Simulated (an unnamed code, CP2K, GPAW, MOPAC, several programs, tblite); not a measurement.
**AlInSb2 from cheap methods to r2SCAN**

How much accuracy does each second buy? AlInSb2 is computed with 9 methods, from the cheapest up to r2SCAN.

Computed with MOPAC, CP2K, GPAW, the unnamed code (versions at each run) (no spin polarisation, static lattice; gaps from single points on the cell relaxed beforehand with r²SCAN, unless a step's input says otherwise).

4 further runs of the same task are left out: 1 that didn't finish, 3 set aside as unsound or not needed.

## Step 1: The structure to begin with

The structure is tetragonal, space group P-4m2 (No. 115). Conventional cell: a = 4.498 Å, b = 4.498 Å, c = 6.359 Å, α = 90.00°, β = 90.00°, γ = 90.00°. Al (site symmetry -4m2) has 4 Sb at 2.69 Å as nearest neighbours. Sb (site symmetry 2mm) has 2 Al at 2.69 Å and 2 In at 2.82 Å as nearest neighbours. In (site symmetry -4m2) is surrounded by 4 Sb at 2.82 Å.

As a file:

```cif
data_structure
_symmetry_space_group_name_H-M 'P-4m2'
_symmetry_Int_Tables_number 115
_cell_length_a 4.4979
_cell_length_b 4.4979
_cell_length_c 6.3585
_cell_angle_alpha 90.000
_cell_angle_beta 90.000
_cell_angle_gamma 90.000
_cell_volume 128.64
loop_
_atom_site_label
_atom_site_type_symbol
_atom_site_symmetry_multiplicity
_atom_site_Wyckoff_symbol
_atom_site_fract_x
_atom_site_fract_y
_atom_site_fract_z
_atom_site_occupancy
Al1 Al 1 a 0.00000 0.00000 0.00000 1
Sb1 Sb 2 g 0.00000 0.50000 0.23303 1
In1 In 1 c 0.50000 0.50000 0.50000 1
```

The structure type (ordered alloy on zincblende lattice) is imposed and need not be the compound's stable one.

**Question.** The methods are PM6, PM7, PBE/DZVP, PBE/single-zeta, PBE/SZV, coarse PBE, GLLB-SC, PBE, r2SCAN. What gap does r2SCAN give on this cell, and which other methods (full PBE left aside) come nearest to r2SCAN and farthest in gap, volume and bulk modulus?

| quantity | value |
| --- | --- |
| r2SCAN | gap 0.95 eV, 32.16 Å³/atom, B₀ 50 GPa |
| gap: nearest and farthest of the other methods | GLLB-SC (+0.17 eV), PM6 (+4.83 eV) |
| volume: nearest and farthest of the other methods | PBE/DZVP (+3.7 %), PBE/SZV (+4.6 %) |
| bulk modulus: nearest and farthest of the other methods | PBE/SZV (-6 %), PBE/DZVP (-15 %) |

What this shows: Among the 6 methods compared for the gap (full PBE left aside), GLLB-SC is nearest to r2SCAN and PM6 farthest. Among the 2 methods compared for the volume (full PBE left aside), PBE/DZVP is nearest to r2SCAN and PBE/SZV farthest. Among the 2 methods compared for the bulk modulus (full PBE left aside), PBE/SZV is nearest to r2SCAN and PBE/DZVP farthest. A minimal basis or a coarse cutoff and mesh shifts results by its own error, so closeness to r2SCAN can be chance. Cluster runs see only the k-points that fold onto the zone centre, so their gaps can miss the band edges. GLLB-SC is compared with its derivative discontinuity added. PM7 ended in an unphysical state and is left out of the comparison. No volume is given for PM6, PBE/single-zeta, coarse PBE, which can hide a larger miss. CPU times on this cell: r2SCAN (25 s). r2SCAN is a yardstick, not the truth: it usually gives gaps below the measured ones. Spin-orbit coupling is left out throughout.

Hardware for the timed runs behind this: 2 threads of Intel Xeon Platinum 8259CL (Skylake/Cascade Lake). The hosts were shared with other jobs. The unnamed code was a development build.
